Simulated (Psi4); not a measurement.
**BSiN2H5 (SMILES N[SiH]1BN1) at CCSD/cc-pVDZ**

What is the energy change on altering one bond length of BSiN2H5 at CCSD/cc-pVDZ? 

The calculation is run with Psi4 1.11.

2 further runs of the same task are left out: 2 set aside as unsound or not needed. Runs told in other sessions of the task aren't counted.

### 1 The structure to begin with

The species is BSiN2H5 (9 atoms), meant as a singlet with charge 0. SMILES: `N[SiH]1BN1`. The shape is that of a PBE0-D4/def2-TZVP optimisation. This is one conformer, not always the lowest.

Bond lengths: N1–Si2 1.702 Å, Si2–B3 1.914 Å, Si2–N4 1.755 Å, B3–N4 1.389 Å, N1–H5 1.006 Å, N1–H6 1.005 Å, Si2–H7 1.482 Å, B3–H8 1.190 Å, N4–H9 1.011 Å. Some angles: N1–Si2–B3 127.2°, N1–Si2–N4 121.8°, B3–Si2–N4 44.2°, Si2–B3–N4 61.8°, Si2–N4–B3 74.0°, N1–Si2–H7 105.5°, B3–Si2–H7 127.1°, N4–Si2–H7 113.4°, Si2–N1–H5 122.6°, Si2–N1–H6 123.2°.

### 2 A single-point energy at CCSD/cc-pVDZ

File bh5n2si.xyz:

```xyz
9
BH5N2Si
N     -0.637800     1.588100     0.218200
Si     0.258900     0.175500     0.530500
B     -0.233900    -1.625800     0.110200
N      0.650500    -0.971600    -0.738400
H     -0.221300     2.503300     0.212900
H     -1.561800     1.577300    -0.177300
H      1.441200     0.620900     1.305200
H     -0.741300    -2.702400     0.114400
H      1.134000    -1.211600    -1.592900
```

File calc.py:

```python
import psi4

psi4.set_memory(2200000000)
psi4.set_num_threads(1)
psi4.core.set_output_file('bh5n2si.out', False)

with open('bh5n2si.xyz') as f:
    atoms = ''.join(f.readlines()[2:])
mol = psi4.geometry('0 1\n' + atoms + 'symmetry c1\nno_reorient\nno_com')

psi4.set_options({
    'basis': 'cc-pVDZ',
    'puream': True,
    'e_convergence': 1e-09,
    'd_convergence': 1e-08,
    'scf_type': 'pk',
    'num_frozen_docc': 8,
})

energy_value, wavefunction = psi4.energy('ccsd', molecule=mol, return_wfn=True)
print(f'ccsd energy: {energy_value:.10f} Eh')
```

Started as:

```console
$ python calc.py
```

bh5n2si.out:

```text
[...]
  Running in c1 symmetry.
[...]
  Nuclear repulsion =  149.962674332369971
[...]
  Multiplicity = 1
[...]
  Nalpha       = 19
  Nbeta        = 19
[...]
    Number of basis functions: 85
[...]
   @RHF iter   1:  -425.31452493722361   -6.16768e-01   6.18954e-03 ADIIS/DIIS
[...]
   @RHF iter  12:  -425.45119589443067   -3.35376e-12   4.77378e-09 DIIS
[...]
    Orbital Energies [Eh]
    ---------------------
    Doubly Occupied:
       1A    -68.791115     2A    -15.545203     3A    -15.537465
       4A     -7.595728     5A     -6.135241     6A     -4.243059
       7A     -4.241498     8A     -4.240896     9A     -1.154802
      10A     -1.127324    11A     -0.760222    12A     -0.672250
      13A     -0.652741    14A     -0.594293    15A     -0.527788
      16A     -0.484341    17A     -0.422823    18A     -0.412944
      19A     -0.337462
[...]
  @RHF Final Energy:  -425.45119589443067
   => Energetics <=
    Nuclear Repulsion Energy =            149.9626743323699714
    One-Electron Energy =                -883.8733478915268051
    Two-Electron Energy =                 308.4594776647261938
    Total Energy =                       -425.4511958944306684
[...]
 Multipole Moments:
 ------------------------------------------------------------------------------------
     Multipole            Electronic (a.u.)      Nuclear  (a.u.)        Total (a.u.)
 ------------------------------------------------------------------------------------
 L = 1.  Multiply by 2.5417464519 to convert [e a0] to [Debye]
 Dipole X            :         -4.8701605            4.9034614            0.0333009
 Dipole Y            :          1.6254443           -1.0752542            0.5501901
 Dipole Z            :         -8.4767216            7.9347710           -0.5419506
 Magnitude           :                                                    0.7729997
[...]
      * MP2 total energy                      = -425.966322159105403
[...]
      * CCSD total energy                     = -426.005598222989875
```

On the terminal:

```text
ccsd energy: -426.0055982230 Eh
```

Run time: 15 s. Hardware: 1 thread of Intel Xeon 6975P-C (Granite Rapids), shared host; peak memory 0.5 GiB.

### 3 The distorted shape at the same level

File bh5n2si.xyz:

```xyz
9
BH5N2Si
N     -1.086148     2.294396     0.062051
Si     0.258900     0.175500     0.530500
B     -0.233900    -1.625800     0.110200
N      0.650500    -0.971600    -0.738400
H     -0.669648     3.209596     0.056751
H     -2.010148     2.283596    -0.333449
H      1.441200     0.620900     1.305200
H     -0.741300    -2.702400     0.114400
H      1.134000    -1.211600    -1.592900
```

File calc.py:

```python
import psi4

psi4.set_memory(2200000000)
psi4.set_num_threads(1)
psi4.set_output_file('run.log', False)

with open('bh5n2si.xyz') as f:
    atoms = ''.join(f.readlines()[2:])
m = psi4.geometry('0 1\n' + atoms + 'symmetry c1')

psi4.set_options(dict(basis='cc-pVDZ', puream=True, e_convergence=1e-09, d_convergence=1e-08, scf_type='pk', num_frozen_docc=8))

E, wfn = psi4.energy("ccsd", molecule=m, return_wfn=True)
print(f'total energy {E:.8f} hartree = {E * 27.211386:.5f} eV')
```

Started as:

```console
$ python calc.py
```

run.log:

```text
[...]
  Running in c1 symmetry.
[...]
  Nuclear repulsion =  134.061429513028173
[...]
  Multiplicity = 1
[...]
  Nalpha       = 19
  Nbeta        = 19
[...]
    Number of basis functions: 85
[...]
   @RHF iter   1:  -425.14421066949029   -1.04713e+00   6.83471e-03 ADIIS/DIIS
[...]
   @RHF iter  14:  -425.31963111242101   -6.53699e-12   6.97654e-09 DIIS
[...]
    Orbital Energies [Eh]
    ---------------------
    Doubly Occupied:
       1A    -68.859963     2A    -15.590027     3A    -15.492297
       4A     -7.641963     5A     -6.196974     6A     -4.304289
       7A     -4.302041     8A     -4.301917     9A     -1.190352
      10A     -1.017245    11A     -0.796037    12A     -0.667944
      13A     -0.603434    14A     -0.571472    15A     -0.513304
      16A     -0.483568    17A     -0.406397    18A     -0.372527
      19A     -0.319425
[...]
  @RHF Final Energy:  -425.31963111242101
   => Energetics <=
    Nuclear Repulsion Energy =            134.0614295130281732
    One-Electron Energy =                -851.4997747384999229
    Two-Electron Energy =                 292.1187141130507143
    Total Energy =                       -425.3196311124210069
[...]
 Multipole Moments:
 ------------------------------------------------------------------------------------
     Multipole            Electronic (a.u.)      Nuclear  (a.u.)        Total (a.u.)
 ------------------------------------------------------------------------------------
 L = 1.  Multiply by 2.5417464519 to convert [e a0] to [Debye]
 Dipole X            :          1.2385463           -0.4440953            0.7944510
 Dipole Y            :         -4.1073165            3.2094405           -0.8978759
 Dipole Z            :          0.4650608           -0.8325526           -0.3674917
 Magnitude           :                                                    1.2539473
[...]
      * MP2 total energy                      = -425.845537173501498
[...]
      * CCSD total energy                     = -425.886064677047102
```

The script printed:

```text
total energy -425.88606468 hartree = -11588.95010 eV
```

Run time: 17 s. Hardware: 1 thread of Intel Xeon 6975P-C (Granite Rapids), shared host; peak memory 0.58 GiB.

### 4 Summary of results

At CCSD/cc-pVDZ, 8 core orbitals frozen:

| quantity | value |
| --- | --- |
| first shape: total energy | -426.00560 Eh |
| first shape: HOMO energy (Hartree–Fock orbitals) | -9.18 eV |
| first shape: LUMO energy (Hartree–Fock orbitals) | 3.77 eV |
| first shape: HOMO–LUMO gap (Hartree–Fock orbitals) | 12.96 eV |
| first shape: correlation energy (8 core orbitals frozen) | -554.4 mEh |
| first shape: T1 diagnostic | 0.014 |
| distorted shape: total energy | -425.88606 Eh |
| distorted shape: HOMO energy (Hartree–Fock orbitals) | -8.69 eV |
| distorted shape: LUMO energy (Hartree–Fock orbitals) | 2.10 eV |
| distorted shape: HOMO–LUMO gap (Hartree–Fock orbitals) | 10.79 eV |
| distorted shape: correlation energy (8 core orbitals frozen) | -566.4 mEh |
| distorted shape: T1 diagnostic | 0.020 |
| energy change with the N1–Si2 bond stretched from 1.702 to 2.553 Å | 3.253 eV |

What this shows: With the N1–Si2 bond stretched from 1.702 to 2.553 Å the energy rises by 3.25 eV (75 kcal/mol). The first shape isn't relaxed at this level, so the change isn't measured from a minimum.
